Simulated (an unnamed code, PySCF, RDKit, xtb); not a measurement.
# HfI3F: which of the isomers drawn lies lowest?, part 2 of 2

Which of a sample of isomers of HfI3F is the most stable in the gas at 298.15 K, and what are its properties? The sample is small against all isomers, and the most stable one of this formula need not be in it. One structure proposed beforehand is put among the starts (marked given), to see whether the search confirms or beats it.

xtb, the unnamed code and PySCF; isolated molecules.

## 13. Density, orbitals and dipole (PBE0/def2-TZVPD)

input.yaml reads:

```yaml
crystal:
  periodic: [false, false, false]
  atoms:
    - {symbol: F, position_ang: [-0.710354, 0.064613, 1.911462]}
    - {symbol: Hf, position_ang: [-0.166481, 0.168499, 0.107733]}
    - {symbol: I, position_ang: [1.964107, -1.427983, -0.260844]}
    - {symbol: I, position_ang: [-2.191232, -0.632568, -1.467915]}
    - {symbol: I, position_ang: [0.487438, 2.711202, -0.467652]}
basis:
  gaussian: {orbitals: def2-TZVPD}
hamiltonian: {xc: pbe0}
output: {forces: true, orbitals: {seedname: orbitals}}
```

On the command line:

```
$ dft run input.yaml --threads 2 --pin off --max-ram 5220MiB --events-out events.jsonl --progress --plain --runs-dir runs
```

The log of the run (excerpt; [...] marks lines left out):

```text
Warning: RAYON_NUM_THREADS=2 ignored (pool sized by the plan → 2); use --threads N
Functional definition: PBE0
  name "PBE0"
[...]
2013 factors; their error is unknown
[...]
mean field -28334.46063850 eV, -1041.2722226775 hartree, gradient 6.2e-5 eV, S^2 0.000000; 0 other end points of the search recorded, 0 dependent functions left out
[...]
reference -28334.46067725 eV, -1041.2722241018 hartree; 48, 48 occupied and 212, 212 virtual orbitals, 2013 factors
Total energy: -28334.46067725 eV, -1041.2722241018 hartree
Atom 0 at    -0.710354     0.064613     1.911462 Å, force     0.068909     0.013142    -0.228455 eV/Å
Atom 1 at    -0.166481     0.168499     0.107733 Å, force    -0.061912    -0.011738     0.205351 eV/Å
Atom 2 at     1.964107    -1.427983    -0.260844 Å, force     0.015038    -0.015686     0.012071 eV/Å
Atom 3 at    -2.191232    -0.632568    -1.467915 Å, force    -0.023405    -0.008323     0.000875 eV/Å
Atom 4 at     0.487438     2.711202    -0.467652 Å, force     0.001370     0.022606     0.010159 eV/Å
Dipole moment:     0.032675     0.006234    -0.108376 e Å
```

It took 23 s on 2 threads of Arm Neoverse V1, shared host; peak memory 1.2 GiB.

## 14. Electronic excitations (TD-CAM-B3LYP/def2-SVPD)

An in-house driver calls PySCF's response routines at TD-CAM-B3LYP/def2-SVPD; it has no typed input.

The log of the run:

```text
coarse grid: 38224 points
cycle   1  E = -1037.2148738718  dE = -1.051e+02  |g| = 4.848e+00  |ddm| = 1.770e+01
cycle   2  E = -1036.1010700227  dE =  1.114e+00  |g| = 4.676e+00  |ddm| = 1.420e+01
cycle   3  E = -1040.3219148917  dE = -4.221e+00  |g| = 1.519e+00  |ddm| = 6.080e+00
cycle   4  E = -1041.0488066900  dE = -7.269e-01  |g| = 4.779e-01  |ddm| = 2.649e+00
cycle   5  E = -1041.1186152657  dE = -6.981e-02  |g| = 1.068e-01  |ddm| = 6.322e-01
cycle   6  E = -1041.1214779701  dE = -2.863e-03  |g| = 4.459e-02  |ddm| = 2.005e-01
cycle   7  E = -1041.1219383702  dE = -4.604e-04  |g| = 2.504e-02  |ddm| = 6.150e-02
cycle   8  E = -1041.1220644842  dE = -1.261e-04  |g| = 3.624e-03  |ddm| = 2.269e-02
cycle   9  E = -1041.1220720474  dE = -7.563e-06  |g| = 1.258e-03  |ddm| = 9.192e-03
final grid: 69112 points
cycle  10  E = -1041.1220723430  dE = -5.335e-07  |g| = 1.474e-03  |ddm| = 5.027e-03
cycle  11  E = -1041.1220714180  dE =  9.249e-07  |g| = 2.290e-03  |ddm| = 5.144e-03
cycle  12  E = -1041.1220732079  dE = -1.790e-06  |g| = 1.912e-04  |ddm| = 3.284e-03
cycle  13  E = -1041.1220732199  dE = -1.199e-08  |g| = 1.120e-04  |ddm| = 2.604e-04
cycle  14  E = -1041.1220732261  dE = -6.125e-09  |g| = 3.383e-05  |ddm| = 2.538e-04
cycle  15  E = -1041.1220732266  dE = -5.641e-10  |g| = 5.097e-06  |ddm| = 8.490e-05
converged SCF energy = -1041.1220732266

Static polarisability (au): isotropic 146.145, principal 112.616 162.908 162.911

Singlet excitations
state   eV       nm        f      main configurations
  1   4.5672    271.5   0.02078   H->L 0.67, H-1->L+1 0.10, H-2->L 0.10
  2   4.5672    271.5   0.02076   H->L+1 0.67, H-2->L+1 0.10, H-1->L 0.10
  3   4.5912    270.0   0.00000   H-1->L 0.44, H-2->L+1 0.44
  4   4.7597    260.5   0.04456   H-2->L+1 0.15, H-1->L 0.15, H-3->L+1 0.13
  5   4.7597    260.5   0.04455   H-2->L 0.15, H-1->L+1 0.15, H-3->L 0.13
  6   4.8074    257.9   0.00063   H-1->L+1 0.44, H-2->L 0.44
  7   5.1861    239.1   0.00000   H->L+4 0.34, H-4->L+1 0.19, H-5->L 0.19
  8   5.2157    237.7   0.00370   H->L+2 0.30, H-3->L+1 0.14, H-5->L+1 0.13

Triplet excitations (Tamm-Dancoff, eV): 4.1709 4.1711 4.4322
```

The roots found:

```csv
excited state,energy (eV),strength
1,4.567,0.0208
2,4.567,0.0208
3,4.591,0.0000
4,4.760,0.0446
5,4.760,0.0445
6,4.807,0.0006
7,5.186,0.0000
8,5.216,0.0037
```

## 15. The cation at the same geometry (PBE0/def2-TZVPD)

Edit input.yaml of step 13 so:

```diff
@@ -10,3 +10,4 @@
   gaussian: {orbitals: def2-TZVPD}
-hamiltonian: {xc: pbe0}
-output: {forces: true, orbitals: {seedname: orbitals}}
+total_charge: 1
+magnetization: {spin_polarized: true, initial_magnetization: 1}
+hamiltonian: {xc: {name: PBE0}}
```

On the command line:

```
$ dft run input.yaml --threads 2 --pin off --max-ram 5220MiB --events-out events.jsonl --progress --plain --runs-dir runs
```

The log of the run:

```text
Warning: RAYON_NUM_THREADS=2 ignored (pool sized by the plan → 2); use --threads N
[... 2 set-up lines as earlier in the session ...]
  parameter a = 0.25
  parameter kappa = 0.804
  parameter beta = 0.06672455060314922
  exchange = (1 - a)*pbe_x(kappa = kappa, mu = beta*pi^2/3) + a*exact_x
  correlation = pbe_c(beta = beta)
2013 factors; their error is unknown
mean field evaluation 1: about -28317.7176 eV, gradient 4.6e1 eV
mean field evaluation 2: about -28235.5246 eV, gradient 1.5e2 eV
mean field evaluation 4: about -28323.1689 eV, gradient 1.6e1 eV
mean field evaluation 8: about -28324.2022 eV, gradient 1.0e-1 eV
mean field evaluation 16: about -28324.9199 eV, gradient 1.8e-3 eV
mean field evaluation 32: about -28324.9199 eV, gradient 1.6e-5 eV
mean field -28324.91985464 eV, -1040.9216053379 hartree, gradient 1.6e-5 eV, S^2 0.768345; 8 other end points of the search recorded, 0 dependent functions left out
reference -28324.91989228 eV, -1040.9216067209 hartree; 48, 47 occupied and 212, 213 virtual orbitals, 2013 factors
Total energy: -28324.91989228 eV, -1040.9216067209 hartree
```

Wall time 80 s (2 threads of Arm Neoverse V1, shared host); peak memory 1.6 GiB.

Difference from the parent: 9.54 eV.

## 16. The anion at the same geometry (PBE0/def2-TZVPD)

Edit input.yaml of step 15 so:

```diff
@@ -9,5 +9,11 @@
 basis:
-  gaussian: {orbitals: def2-TZVPD}
-total_charge: 1
-magnetization: {spin_polarized: true, initial_magnetization: 1}
-hamiltonian: {xc: {name: PBE0}}
+  gaussian:
+    orbitals: def2-TZVPD
+total_charge: -1
+scf:
+  lower_state_search: "off"
+hamiltonian:
+  xc: {name: PBE0}
+magnetization:
+  spin_polarized: true
+  initial_magnetization: 1
```

On the command line:

```
$ dft run input.yaml --threads 2 --pin off --max-ram 5220MiB --events-out events.jsonl --progress --plain --runs-dir runs
```

The log of the run (excerpt; [...] marks lines left out):

```text
Warning: RAYON_NUM_THREADS=2 ignored (pool sized by the plan → 2); use --threads N
[... 2 set-up lines as earlier in the session ...]
[...]
2013 factors; their error is unknown
[...]
mean field -28335.55607897 eV, -1041.3124793724 hartree, gradient 1.6e-6 eV, S^2 0.753945; 0 other end points of the search recorded, 0 dependent functions left out
reference -28335.55613849 eV, -1041.3124815598 hartree; 49, 48 occupied and 211, 212 virtual orbitals, 2013 factors
Total energy: -28335.55613849 eV, -1041.3124815598 hartree
Checks for a lower state left out: stability, starts, cluster_reference, orbital_swaps, neighbouring_geometries, increment
```

Run time: 46 s. Hardware: 2 threads of Arm Neoverse V1, shared host; peak memory 1.5 GiB.

Parent less the species with the added electron: 1.10 eV.

## 17. The triplet at the same geometry (PBE0/def2-TZVPD)

Edit input.yaml of step 16 so:

```diff
@@ -9,11 +9,5 @@
 basis:
-  gaussian:
-    orbitals: def2-TZVPD
-total_charge: -1
-scf:
-  lower_state_search: "off"
-hamiltonian:
-  xc: {name: PBE0}
-magnetization:
-  spin_polarized: true
-  initial_magnetization: 1
+  gaussian: {orbitals: def2-TZVPD}
+total_charge: 0
+magnetization: {spin_polarized: true, initial_magnetization: 2}
+hamiltonian: {xc: {name: PBE0}}
```

On the command line:

```
$ dft run input.yaml --threads 2 --pin off --max-ram 5220MiB --events-out events.jsonl --progress --plain --runs-dir runs
```

The log of the run:

```text
Warning: RAYON_NUM_THREADS=2 ignored (pool sized by the plan → 2); use --threads N
[... 7 set-up lines as earlier in the session ...]
2013 factors; their error is unknown
mean field evaluation 1: about -28327.0404 eV, gradient 2.8e1 eV
mean field evaluation 2: about -28297.8690 eV, gradient 8.5e1 eV
mean field evaluation 4: about -28329.4585 eV, gradient 7.1e0 eV
mean field evaluation 8: about -28329.7604 eV, gradient 3.5e-1 eV
mean field evaluation 16: about -28330.4822 eV, gradient 2.0e-2 eV
mean field evaluation 32: about -28330.4839 eV, gradient 8.8e-3 eV
mean field evaluation 64: about -28330.4820 eV, gradient 5.0e-2 eV
```

Run time: 5.9 min. Hardware: 2 threads of Arm Neoverse V1, shared host.

Time ran out before the run finished.

## 18. Outcome

The summary covers parts 1 to 2.

```
                                           quantity                                                                  value
                             lowest structure found                                          [F][Hf]([I])([I])[I], singlet
                                      next finalist             [F][Hf]([I])([I])[I] ‡, triplet, 71.5 kcal/mol higher in G
          share at equilibrium, among the finalists                                                                100.0 %
                                             funnel  8 starts, 2 minima at GFN2-xTB, 2 screening runs, 2 relaxed, 2 ranked
                    dipole moment (PBE0/def2-TZVPD)                                                                 0.54 D
                      HOMO energy (PBE0/def2-TZVPD)                                                               -7.95 eV
                      LUMO energy (PBE0/def2-TZVPD)                                                               -2.48 eV
                    HOMO–LUMO gap (PBE0/def2-TZVPD)                                                                5.47 eV
         lowest excitation (TD-CAM-B3LYP/def2-SVPD)                                                    4.57 eV (f = 0.021)
lowest triplet excitation, same level, Tamm-Dancoff                                                                4.17 eV
                         vertical ionisation energy                                                                9.54 eV
                         vertical electron affinity                                                                1.10 eV
```

The lowest structure found is `[F][Hf]([I])([I])[I]`. Spin-orbit coupling, which matters for elements this heavy, is left out. The structure proposed beforehand is the winner. Lowest found is not proven lowest: the search is finite, and each finalist counts with one conformer. Only 1 drawn pattern was tried, so whole families of isomers are missing, and the result ranks this sample alone. The lowest isomer need not be the one that is made and kept in a bottle, which depends on barriers.

‡ marks the bonded skeleton alone, with all bonds drawn single: no Lewis structure was assigned that passes a check against the bond lengths.
